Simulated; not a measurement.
# Mg2Ni3S5: the cost of one run

Computed with an electronic-structure code (DFT PBE, scalar-relativistic, plane waves, PAW, unless a step's input says otherwise).

## 1. The starting structure

It takes space group I4/mmm (No. 139, tetragonal). The conventional cell has a = 3.721 Å, b = 3.721 Å, c = 26.313 Å, α = 90.00°, β = 90.00°, γ = 90.00°. Around Mg (site symmetry 4mm) lie 6 S at 2.63 Å. Around Ni (site symmetry 4mm) lie 6 S at 2.63 Å. Ni (site symmetry 4/mmm) has 6 S at 2.63 Å as nearest neighbours. S (site symmetry 4mm) has 1 Ni at 2.63 Å and 5 Mg at 2.63 Å as nearest neighbours. Around S (site symmetry 4mm) lie 1 Mg at 2.63 Å and 5 Ni at 2.63 Å. Around S (site symmetry 4/mmm) lie 6 Ni at 2.63 Å.

Coordinates:

```cif
data_structure
_symmetry_space_group_name_H-M 'P 1'
_symmetry_Int_Tables_number 1
_cell_length_a 13.4170
_cell_length_b 13.4170
_cell_length_c 13.4170
_cell_angle_alpha 164.058
_cell_angle_beta 164.058
_cell_angle_gamma 22.620
_cell_volume 182.18
loop_
_atom_site_label
_atom_site_type_symbol
_atom_site_fract_x
_atom_site_fract_y
_atom_site_fract_z
_atom_site_occupancy
Mg1 Mg 0.20000 0.20000 0.00000 1
Mg2 Mg 0.80000 0.80000 0.00000 1
Ni1 Ni 0.60000 0.60000 0.00000 1
Ni2 Ni 0.40000 0.40000 0.00000 1
Ni3 Ni 0.00000 0.00000 0.00000 1
S1 S 0.70000 0.70000 0.00000 1
S2 S 0.30000 0.30000 0.00000 1
S3 S 0.90000 0.90000 0.00000 1
S4 S 0.50000 0.50000 0.00000 1
S5 S 0.10000 0.10000 0.00000 1
```

The start is an ordering of an alloy on its end members' structure types: elements ordered on the sites of the MgS type, Ni/Mg on Mg (I4/mmm, No. 139).

## 2. A first look at the guess

input.yaml

```yaml
crystal:
  lattice:
    - [-1.86059902, 1.86059902, 13.15642182]
    - [1.86059902, -1.86059902, 13.15642182]
    - [1.86059902, 1.86059902, -13.15642182]
  atoms:
    - { symbol: Mg, position: [0.2, 0.2, 0.0] }
    - { symbol: Mg, position: [0.8, 0.8, 0.0] }
    - { symbol: Ni, position: [0.6, 0.6, 0.0], spin: 2.0 }
    - { symbol: Ni, position: [0.4, 0.4, 0.0], spin: 2.0 }
    - { symbol: Ni, position: [0.0, 0.0, 0.0], spin: 2.0 }
    - { symbol: S, position: [0.7, 0.7, 0.0] }
    - { symbol: S, position: [0.3, 0.3, 0.0] }
    - { symbol: S, position: [0.9, 0.9, 0.0] }
    - { symbol: S, position: [0.5, 0.5, 0.0] }
    - { symbol: S, position: [0.1, 0.1, 0.0] }
basis:
  ecutwfc: 420
kpoints:
  mp_grid: { grid: [6, 6, 6] }
hamiltonian:
  xc: pbe
scf:
  occupations: { method: gaussian, width: 0.1 }
  lower_state_search: "off"
output:
  forces: true
  stress: true
  eigenvalues: true
  populations: true
magnetization:
  spin_polarized: true
```

Launch:

```console
$ dft run input.yaml --threads 4 --pin off --max-ram 8192MiB --backend cpu --events-out ev --progress --plain --runs-dir out
```

What time and memory should one allow on 4 threads of Arm Neoverse V2, shared host?

About 25 s, with a peak of 0.93 GiB.
